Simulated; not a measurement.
# C4FeO4, C3FeO3: harmonic vibrations and relaxing the atoms

Aim: for C4FeO4, C3FeO3, 7 runs in a chain (harmonic vibrations and relaxing the atoms).

Computed with an electronic-structure code (DFT PBE, Gaussian basis def2-SVP, and further levels as typed in the inputs, unless a step's input says otherwise).

## (1) The structure to begin with

Bond lengths: Fe1–C2 1.932 Å, Fe1–C3 1.932 Å, Fe1–C4 1.932 Å, Fe1–C5 1.932 Å, C2–O6 1.131 Å, C3–O7 1.131 Å, C4–O8 1.131 Å, C5–O9 1.131 Å. Angles: Fe1–C2–O6 180.0°, C2–Fe1–C3 180.0°, C2–Fe1–C4 90.0°, C2–Fe1–C5 90.0°, C3–Fe1–C4 90.0°, C3–Fe1–C5 90.0°, C4–Fe1–C5 180.0°, Fe1–C3–O7 180.0°, Fe1–C4–O8 180.0°, Fe1–C5–O9 180.0°.

As a file:

```xyz
9

Fe    0.0060    0.0027   -0.0112
C     1.9384    0.0025   -0.0176
C    -1.9264    0.0028   -0.0049
C     0.0061    1.9350   -0.0173
C     0.0060   -1.9297   -0.0050
O     3.0694    0.0024   -0.0214
O    -3.0574    0.0029   -0.0012
O     0.0062    3.0661   -0.0209
O     0.0060   -3.0607   -0.0013
```

## (2) Harmonic vibrations: C4FeO4, charge +2

It takes the final geometry of an earlier run.

Contents of input.yaml:

```yaml
crystal:
  periodic: [false, false, false]
  atoms:
    - { symbol: Fe, position_ang: [0.00600243, 0.00267462, -0.01119865] }
    - { symbol: C, position_ang: [1.93835708, 0.00252789, -0.01762402] }
    - { symbol: C, position_ang: [-1.92636506, 0.00279172, -0.0048525] }
    - { symbol: C, position_ang: [0.00610277, 1.93504122, -0.01733513] }
    - { symbol: C, position_ang: [0.00596827, -1.92968447, -0.00496713] }
    - { symbol: O, position_ang: [3.06941365, 0.00240259, -0.02141745] }
    - { symbol: O, position_ang: [-3.05742163, 0.00286327, -0.00117171] }
    - { symbol: O, position_ang: [0.0061633, 3.06609849, -0.02088198] }
    - { symbol: O, position_ang: [0.00602519, -3.06074134, -0.00126942] }
total_charge: 2
basis:
  gaussian: { orbitals: def2-SVP }
hamiltonian:
  xc: pbe
scf:
  lower_state_search: "off"
phonons: {}
```

On the command line:

```sh
dft run input.yaml --threads 16 --pin off --max-ram 61440MiB --backend cpu --events-out ev --progress --plain --runs-dir out
```

Log, cut to the lines that bear on the results:

```text
Warning: RAYON_NUM_THREADS=16 ignored (pool sized by the plan → 16); use --threads N
[...]
Functional definition: PBE
[...]
1584 factors; their error is unknown
[...]
mean field -46669.48270006 eV, -1715.0718555158 hartree, gradient 7.7e-7 eV, S^2 0.000000; 0 other end points of the search recorded, 0 dependent functions left out
[...]
reference -46669.48273400 eV, -1715.0718567629 hartree; 40, 40 occupied and 103, 103 virtual orbitals, 1584 factors
[...]
1584 factors; their error is unknown
[...]
mean field -46669.48263568 eV, -1715.0718531497 hartree, gradient 1.7e-6 eV, S^2 0.000000; 0 other end points of the search recorded, 0 dependent functions left out
[...]
reference -46669.48266961 eV, -1715.0718543968 hartree; 40, 40 occupied and 103, 103 virtual orbitals, 1584 factors
[...]
1584 factors; their error is unknown
mean field -46669.48263571 eV, -1715.0718531509 hartree, gradient 1.7e-6 eV, S^2 0.000000; 0 other end points of the search recorded, 0 dependent functions left out
[...]
reference -46669.48266965 eV, -1715.0718543980 hartree; 40, 40 occupied and 103, 103 virtual orbitals, 1584 factors
[...]
1584 factors; their error is unknown
mean field -46669.48263573 eV, -1715.0718531518 hartree, gradient 1.7e-6 eV, S^2 0.000000; 0 other end points of the search recorded, 0 dependent functions left out
[...]
reference -46669.48266967 eV, -1715.0718543988 hartree; 40, 40 occupied and 103, 103 virtual orbitals, 1584 factors
[...]
reference -46669.48232455 eV, -1715.0718417160 hartree; 40, 40 occupied and 103, 103 virtual orbitals, 1584 factors
[...]
1584 factors; their error is unknown
mean field -46669.48229479 eV, -1715.0718406222 hartree, gradient 5.8e-7 eV, S^2 0.000000; 0 other end points of the search recorded, 0 dependent functions left out
[...]
reference -46669.48232868 eV, -1715.0718418679 hartree; 40, 40 occupied and 103, 103 virtual orbitals, 1584 factors
[...]
1584 factors; their error is unknown
mean field -46669.48268316 eV, -1715.0718548944 hartree, gradient 2.0e-6 eV, S^2 0.000000; 0 other end points of the search recorded, 0 dependent functions left out
[...]
reference -46669.48271709 eV, -1715.0718561416 hartree; 40, 40 occupied and 103, 103 virtual orbitals, 1584 factors
[...]
1584 factors; their error is unknown
[...]
mean field -46669.48268316 eV, -1715.0718548944 hartree, gradient 2.0e-6 eV, S^2 0.000000; 0 other end points of the search recorded, 0 dependent functions left out
[...]
reference -46669.48271709 eV, -1715.0718561416 hartree; 40, 40 occupied and 103, 103 virtual orbitals, 1584 factors
[...]
1584 factors; their error is unknown
mean field -46669.48267550 eV, -1715.0718546131 hartree, gradient 2.2e-6 eV, S^2 0.000000; 0 other end points of the search recorded, 0 dependent functions left out
[...]
reference -46669.48270944 eV, -1715.0718558603 hartree; 40, 40 occupied and 103, 103 virtual orbitals, 1584 factors
[...]
1584 factors; their error is unknown
mean field -46669.48267549 eV, -1715.0718546127 hartree, gradient 2.2e-6 eV, S^2 0.000000; 0 other end points of the search recorded, 0 dependent functions left out
[...]
```

## (3) The log goes on: d4s-vib

Output, continued, cut to the lines that bear on the results:

```text
reference -46669.48270942 eV, -1715.0718558598 hartree; 40, 40 occupied and 103, 103 virtual orbitals, 1584 factors
[...]
1584 factors; their error is unknown
mean field -46669.48229469 eV, -1715.0718406185 hartree, gradient 5.9e-7 eV, S^2 0.000000; 0 other end points of the search recorded, 0 dependent functions left out
[...]
reference -46669.48232858 eV, -1715.0718418641 hartree; 40, 40 occupied and 103, 103 virtual orbitals, 1584 factors
[...]
1584 factors; their error is unknown
mean field -46669.48229068 eV, -1715.0718404712 hartree, gradient 5.9e-7 eV, S^2 0.000000; 0 other end points of the search recorded, 0 dependent functions left out
[...]
reference -46669.48232466 eV, -1715.0718417198 hartree; 40, 40 occupied and 103, 103 virtual orbitals, 1584 factors
[...]
1584 factors; their error is unknown
[...]
Atom 2 at    -1.926365     0.002792    -0.004853 Å, force    -0.000003    -0.000035     0.000007 eV/Å
Atom 3 at     0.006103     1.935041    -0.017335 Å, force    -0.000005     0.000037     0.000001 eV/Å
Atom 4 at     0.005968    -1.929684    -0.004967 Å, force     0.000002    -0.000078     0.000012 eV/Å
Atom 5 at     3.069414     0.002403    -0.021417 Å, force    -0.000025     0.000045     0.000022 eV/Å
Atom 6 at    -3.057422     0.002863    -0.001172 Å, force     0.000025    -0.000003     0.000023 eV/Å
Atom 7 at     0.006163     3.066098    -0.020882 Å, force     0.000003    -0.000051    -0.000035 eV/Å
Atom 8 at     0.006025    -3.060741    -0.001269 Å, force    -0.000093     0.000035    -0.000042 eV/Å
Dipole moment:    -0.000015     0.000007    -0.000005 e Å
Vibrations: 65.12 100.06 102.13 102.13 118.70 302.93 302.94 328.33 335.60 343.12 350.60 350.61 430.85 489.44 515.91 515.98 515.99 2221.47 2221.47 2236.31 2258.52 cm⁻¹, zero-point energy 0.880797 eV
Checks for a lower state left out: stability, starts, cluster_reference, orbital_swaps, neighbouring_geometries, increment
```

Run time: 41 s. Hardware: 16 threads of Intel Xeon at 2.70GHz, shared host; peak memory 0.28 GiB.

Harmonic frequencies from the force constants, with rigid motions projected out (i: imaginary):

```tsv
mode	cm⁻¹
1	65
2	100
3	102
4	102
5	119
6	303
7	303
8	328
9	336
10	343
11	351
12	351
13	431
14	490
15	516
16	516
17	516
18	2222
19	2222
20	2237
21	2259
```

## (4) Relaxing the atoms: unrestricted PBE, Gaussian basis def2-SVP

Contents of input.yaml:

```yaml
relax:
  f_tol: 0.001
  max_steps: 200
crystal:
  periodic: [false, false, false]
  atoms:
    - { symbol: Fe, position_ang: [0.032487, -0.012235, -0.010563] }
    - { symbol: C, position_ang: [-0.021459, 0.017308, 1.953969] }
    - { symbol: C, position_ang: [0.034896, -0.015224, -1.993619] }
    - { symbol: C, position_ang: [1.910665, 0.603938, -0.041203] }
    - { symbol: C, position_ang: [-1.922101, 0.567015, 0.022675] }
    - { symbol: O, position_ang: [-0.021998, -0.003449, 3.112443] }
    - { symbol: O, position_ang: [0.000844, 0.011656, -3.152012] }
    - { symbol: O, position_ang: [3.020891, 0.917431, 0.01005] }
    - { symbol: O, position_ang: [-2.979979, 0.885724, -0.002458] }
magnetization:
  spin_polarized: true
  initial_magnetization: 2
total_charge: 2
basis:
  gaussian: { orbitals: def2-SVP }
hamiltonian:
  xc: pbe
scf:
  lower_state_search: light
```

On the command line:

```sh
dft run input.yaml --threads 16 --pin off --max-ram 61440MiB --backend cpu --events-out ev --progress --plain --runs-dir out
```

Log, cut to the lines that bear on the results:

```text
Warning: RAYON_NUM_THREADS=16 ignored (pool sized by the plan → 16); use --threads N
[...]
Functional definition: PBE
[...]
1584 factors; their error is unknown
[...]
mean field -46670.03261541 eV, -1715.0920645319 hartree, gradient 8.7e-6 eV, S^2 2.027035; 8 other end points of the search recorded, 0 dependent functions left out
[...]
reference -46670.03265566 eV, -1715.0920660113 hartree; 41, 39 occupied and 102, 104 virtual orbitals, 1584 factors
relax step   1: F+E_penalty+E_count = -46670.03261541 eV  Δ(F+E_penalty+E_count) = +0.000e0 eV  max|allowed force component| = 3.266e0 eV/Å  Δτ_max = 0.0000 Å  (250 SCF iters, accepted)
[...]
relax step   4: F+E_penalty+E_count = -46670.36488758 eV  Δ(F+E_penalty+E_count) = -2.814e-2 eV  max|allowed force component| = 7.490e-1 eV/Å  Δτ_max = 0.1951 Å  (73 SCF iters, accepted)
[...]
Total energy: -46670.39493921 eV, -1715.1053796860 hartree
Atom 0 at     0.006033     0.330287    -0.011193 Å, force    -0.000225     0.000087    -0.000146 eV/Å
Atom 1 at     0.052692     0.330715     1.955899 Å, force     0.000119    -0.000098     0.000065 eV/Å
Atom 2 at    -0.040657     0.329828    -1.978294 Å, force     0.000138    -0.000055    -0.000008 eV/Å
Atom 3 at     1.972894     0.341028     0.042491 Å, force    -0.000289    -0.000064     0.000032 eV/Å
Atom 4 at    -1.960837     0.319491    -0.064877 Å, force     0.000345    -0.000101     0.000087 eV/Å
Atom 5 at     0.078643     0.330899     3.085981 Å, force    -0.000055     0.000067     0.000014 eV/Å
Atom 6 at    -0.066578     0.329538    -3.108377 Å, force    -0.000036     0.000040     0.000014 eV/Å
Atom 7 at     3.102858     0.347154     0.072474 Å, force     0.000356     0.000051    -0.000025 eV/Å
Atom 8 at    -3.090802     0.313225    -0.094823 Å, force    -0.000353     0.000072    -0.000035 eV/Å
Dipole moment:    -0.000014     0.000031    -0.000008 e Å
```

Run time: 41 s. Hardware: 16 threads of Intel Xeon at 2.70GHz, shared host; peak memory 0.54 GiB.

Relaxation path:

```
step  E - E(step 1) (eV)  largest force component (eV/Å)
   1              0.0000                          3.2657
   2             -0.2391                          0.2779
   3             -0.3041                          0.2020
   4             -0.3323                          0.7490
   5             -0.3463                          0.4230
   6             -0.3576                          0.1843
   7             -0.3604                          0.0650
   8             -0.3617                          0.0493
   9             -0.3623                          0.0204
  10             -0.3623                          0.0006
  11             -0.3623                          0.0010
  12             -0.3623                          0.0004
```

Step 1 is the start.

Before: Bond lengths: Fe1–C2 1.965 Å, Fe1–C3 1.983 Å, Fe1–C4 1.977 Å, Fe1–C5 2.039 Å, C2–O6 1.159 Å, C3–O7 1.159 Å, C4–O8 1.155 Å, C5–O9 1.105 Å. Angles: Fe1–C2–O6 177.6°, C2–Fe1–C3 178.3°, C2–Fe1–C4 92.1°, C2–Fe1–C5 87.3°, C3–Fe1–C4 89.1°, C3–Fe1–C5 91.0°, C4–Fe1–C5 145.3°, Fe1–C3–O7 177.7°, Fe1–C4–O8 175.8°, Fe1–C5–O9 177.7°.

After: Bond lengths: Fe1–C2 1.968 Å, Fe1–C3 1.968 Å, Fe1–C4 1.968 Å, Fe1–C5 1.968 Å, C2–O6 1.130 Å, C3–O7 1.130 Å, C4–O8 1.130 Å, C5–O9 1.130 Å. Angles: Fe1–C2–O6 180.0°, C2–Fe1–C3 180.0°, C2–Fe1–C4 87.1°, C2–Fe1–C5 92.9°, C3–Fe1–C4 92.9°, C3–Fe1–C5 87.1°, C4–Fe1–C5 180.0°, Fe1–C3–O7 180.0°, Fe1–C4–O8 180.0°, Fe1–C5–O9 180.0°.

## (5) Harmonic vibrations

It takes the final geometry of step 4.

Contents of input.yaml:

```yaml
crystal:
  periodic: [false, false, false]
  atoms:
    - { symbol: Fe, position_ang: [0.00603301, 0.33028722, -0.01119257] }
    - { symbol: C, position_ang: [0.0526915, 0.33071474, 1.9558988] }
    - { symbol: C, position_ang: [-0.04065676, 0.32982816, -1.97829393] }
    - { symbol: C, position_ang: [1.97289363, 0.34102777, 0.04249134] }
    - { symbol: C, position_ang: [-1.96083713, 0.31949053, -0.06487721] }
    - { symbol: O, position_ang: [0.07864311, 0.33089901, 3.08598127] }
    - { symbol: O, position_ang: [-0.06657778, 0.32953782, -3.10837713] }
    - { symbol: O, position_ang: [3.10285814, 0.34715415, 0.07247393] }
    - { symbol: O, position_ang: [-3.09080171, 0.31322461, -0.0948225] }
magnetization:
  spin_polarized: true
  initial_magnetization: 2
total_charge: 2
basis:
  gaussian: { orbitals: def2-SVP }
hamiltonian:
  xc: pbe
scf:
  lower_state_search: "off"
phonons: {}
```

On the command line:

```sh
dft run input.yaml --threads 16 --pin off --max-ram 61440MiB --backend cpu --events-out ev --progress --plain --runs-dir out
```

Log, cut to the lines that bear on the results:

```text
Warning: RAYON_NUM_THREADS=16 ignored (pool sized by the plan → 16); use --threads N
[...]
Functional definition: PBE
[...]
1584 factors; their error is unknown
[...]
mean field -46670.39491409 eV, -1715.1053787629 hartree, gradient 1.6e-6 eV, S^2 2.023436; 0 other end points of the search recorded, 0 dependent functions left out
[...]
reference -46670.39495231 eV, -1715.1053801677 hartree; 41, 39 occupied and 102, 104 virtual orbitals, 1584 factors
[...]
1584 factors; their error is unknown
[...]
mean field -46670.39484958 eV, -1715.1053763924 hartree, gradient 2.0e-6 eV, S^2 2.023436; 0 other end points of the search recorded, 0 dependent functions left out
[...]
reference -46670.39488781 eV, -1715.1053777971 hartree; 41, 39 occupied and 102, 104 virtual orbitals, 1584 factors
[...]
1584 factors; their error is unknown
[...]
reference -46670.39492936 eV, -1715.1053793240 hartree; 41, 39 occupied and 102, 104 virtual orbitals, 1584 factors
[...]
1584 factors; their error is unknown
[...]
mean field -46670.39451452 eV, -1715.1053640789 hartree, gradient 5.8e-6 eV, S^2 2.023447; 0 other end points of the search recorded, 0 dependent functions left out
[...]
reference -46670.39455270 eV, -1715.1053654822 hartree; 41, 39 occupied and 102, 104 virtual orbitals, 1584 factors
[...]
1584 factors; their error is unknown
mean field -46670.39450762 eV, -1715.1053638254 hartree, gradient 4.9e-6 eV, S^2 2.023426; 0 other end points of the search recorded, 0 dependent functions left out
[...]
reference -46670.39454588 eV, -1715.1053652316 hartree; 41, 39 occupied and 102, 104 virtual orbitals, 1584 factors
[...]
1584 factors; their error is unknown
mean field -46670.39490112 eV, -1715.1053782864 hartree, gradient 2.3e-6 eV, S^2 2.023436; 0 other end points of the search recorded, 0 dependent functions left out
[...]
```

## (6) The log goes on: d4t-vib

The log, continued, cut to the lines that bear on the results:

```text
reference -46670.39493935 eV, -1715.1053796912 hartree; 41, 39 occupied and 102, 104 virtual orbitals, 1584 factors
[...]
1584 factors; their error is unknown
mean field -46670.39490162 eV, -1715.1053783049 hartree, gradient 3.0e-6 eV, S^2 2.023436; 0 other end points of the search recorded, 0 dependent functions left out
[...]
reference -46670.39493985 eV, -1715.1053797096 hartree; 41, 39 occupied and 102, 104 virtual orbitals, 1584 factors
[...]
1584 factors; their error is unknown
mean field -46670.39489144 eV, -1715.1053779306 hartree, gradient 1.0e-6 eV, S^2 2.023434; 0 other end points of the search recorded, 0 dependent functions left out
[...]
reference -46670.39492966 eV, -1715.1053793350 hartree; 41, 39 occupied and 102, 104 virtual orbitals, 1584 factors
[...]
1584 factors; their error is unknown
[...]
Atom 2 at    -0.040657     0.329828    -1.978294 Å, force     0.000041    -0.000054     0.000312 eV/Å
Atom 3 at     1.972894     0.341028     0.042491 Å, force    -0.000398    -0.000067     0.000144 eV/Å
Atom 4 at    -1.960837     0.319491    -0.064877 Å, force     0.000454    -0.000098    -0.000024 eV/Å
Atom 5 at     0.078643     0.330899     3.085981 Å, force    -0.000160     0.000068     0.000218 eV/Å
Atom 6 at    -0.066578     0.329538    -3.108377 Å, force     0.000068     0.000039    -0.000188 eV/Å
Atom 7 at     3.102858     0.347154     0.072474 Å, force     0.000489     0.000053    -0.000136 eV/Å
Atom 8 at    -3.090802     0.313225    -0.094823 Å, force    -0.000486     0.000071     0.000077 eV/Å
Dipole moment:    -0.000014     0.000031    -0.000008 e Å
Vibrations: 52.21 97.13 97.74 98.64 100.38 242.79 294.11 296.89 315.20 322.32 338.35 352.11 370.78 405.07 464.43 484.84 511.09 2214.99 2227.74 2230.62 2258.48 cm⁻¹, zero-point energy 0.853997 eV
Checks for a lower state left out: stability, starts, cluster_reference, orbital_swaps, neighbouring_geometries, increment
```

Run time: 68 s. Hardware: 16 threads of Intel Xeon at 2.70GHz, shared host; peak memory 0.3 GiB.

Harmonic frequencies from the force constants, with rigid motions projected out (i: imaginary):

```tsv
mode	cm⁻¹
1	52
2	97
3	98
4	99
5	100
6	243
7	294
8	297
9	315
10	322
11	338
12	352
13	371
14	405
15	465
16	485
17	511
18	2216
19	2228
20	2231
21	2259
```

## (7) Relaxing the atoms

Contents of input.yaml:

```yaml
relax:
  f_tol: 0.001
  max_steps: 200
crystal:
  periodic: [false, false, false]
  atoms:
    - { symbol: Fe, position_ang: [0.032487, -0.012235, -0.010563] }
    - { symbol: C, position_ang: [1.248711, 1.287479, 1.22414] }
    - { symbol: C, position_ang: [1.305067, -1.285395, -1.26379] }
    - { symbol: C, position_ang: [-1.275158, 1.299413, -1.311373] }
    - { symbol: C, position_ang: [-1.276619, -1.277852, 1.292846] }
    - { symbol: O, position_ang: [1.900579, 1.919128, 1.905019] }
    - { symbol: O, position_ang: [1.923421, -1.91092, -1.944589] }
    - { symbol: O, position_ang: [-1.899682, 1.940608, -1.912527] }
    - { symbol: O, position_ang: [-1.904559, -1.936251, 1.920119] }
magnetization:
  spin_polarized: true
  initial_magnetization: 4
total_charge: 2
basis:
  gaussian: { orbitals: def2-SVP }
hamiltonian:
  xc: pbe
scf:
  lower_state_search: light
```

On the command line:

```sh
dft run input.yaml --threads 16 --pin off --max-ram 61440MiB --backend cpu --events-out ev --progress --plain --runs-dir out
```

Log, cut to the lines that bear on the results:

```text
Warning: RAYON_NUM_THREADS=16 ignored (pool sized by the plan → 16); use --threads N
[...]
Functional definition: PBE
[...]
1584 factors; their error is unknown
[...]
mean field -46669.69180368 eV, -1715.0795399320 hartree, gradient 4.9e-6 eV, S^2 6.011608; 10 other end points of the search recorded, 0 dependent functions left out
[...]
reference -46669.69184810 eV, -1715.0795415645 hartree; 42, 38 occupied and 101, 105 virtual orbitals, 1584 factors
relax step   1: F+E_penalty+E_count = -46669.69180368 eV  Δ(F+E_penalty+E_count) = +0.000e0 eV  max|allowed force component| = 4.902e0 eV/Å  Δτ_max = 0.0000 Å  (399 SCF iters, accepted)
[...]
relax step   7: F+E_penalty+E_count = -46670.02565920 eV  Δ(F+E_penalty+E_count) = -2.638e-5 eV  max|allowed force component| = 7.608e-4 eV/Å  Δτ_max = 0.0042 Å  (103 SCF iters, accepted)
[...]
Total energy: -46670.02570623 eV, -1715.0918106245 hartree
Atom 0 at     0.006176     0.002727    -0.011137 Å, force    -0.000181    -0.000123    -0.000096 eV/Å
Atom 1 at     1.167977     1.264239     1.247279 Å, force     0.000002     0.000196     0.000044 eV/Å
Atom 2 at     1.174453    -1.253736    -1.268637 Å, force    -0.000053    -0.000060     0.000126 eV/Å
Atom 3 at    -1.161321     1.257981    -1.270646 Å, force     0.000091    -0.000188     0.000340 eV/Å
Atom 4 at    -1.156852    -1.257746     1.247305 Å, force     0.000031     0.000183    -0.000214 eV/Å
Atom 5 at     1.754084     1.947163     1.928536 Å, force     0.000001    -0.000112    -0.000042 eV/Å
Atom 6 at     1.764054    -1.934132    -1.949403 Å, force     0.000047     0.000033    -0.000057 eV/Å
Atom 7 at    -1.750602     1.937560    -1.952507 Å, force    -0.000009     0.000100    -0.000146 eV/Å
Atom 8 at    -1.743723    -1.940080     1.928494 Å, force     0.000071    -0.000029     0.000045 eV/Å
Dipole moment:     0.000061     0.000035     0.000031 e Å
```

Wall time 63 s (16 threads of Intel Xeon at 2.70GHz, shared host); peak memory 0.53 GiB.

Step by step:

```
step  E - E(step 1) (eV)  largest force component (eV/Å)
   1              0.0000                          4.9017
   2             -0.3111                          0.4320
   3             -0.3306                          0.1204
   4             -0.3328                          0.0269
   5             -0.3337                          0.0229
   6             -0.3338                          0.0066
   7             -0.3339                          0.0008
   8             -0.3339                          0.0003
```

Step 1 is the start.

Before: Bond lengths: Fe1–C2 2.166 Å, Fe1–C3 2.193 Å, Fe1–C4 2.263 Å, Fe1–C5 2.239 Å, C2–O6 1.135 Å, C3–O7 1.112 Å, C4–O8 1.078 Å, C5–O9 1.105 Å. Angles: Fe1–C2–O6 176.9°, C2–Fe1–C3 110.4°, C2–Fe1–C4 107.7°, C2–Fe1–C5 109.6°, C3–Fe1–C4 110.1°, C3–Fe1–C5 110.1°, C4–Fe1–C5 108.9°, Fe1–C3–O7 177.1°, Fe1–C4–O8 178.7°, Fe1–C5–O9 177.8°.

After: Bond lengths: Fe1–C2 2.127 Å, Fe1–C3 2.127 Å, Fe1–C4 2.127 Å, Fe1–C5 2.127 Å, C2–O6 1.129 Å, C3–O7 1.129 Å, C4–O8 1.129 Å, C5–O9 1.129 Å. Angles: Fe1–C2–O6 178.2°, C2–Fe1–C3 113.6°, C2–Fe1–C4 107.5°, C2–Fe1–C5 107.5°, C3–Fe1–C4 107.5°, C3–Fe1–C5 107.5°, C4–Fe1–C5 113.6°, Fe1–C3–O7 178.2°, Fe1–C4–O8 178.2°, Fe1–C5–O9 178.2°.

(Part 1 of 2 ends here.)
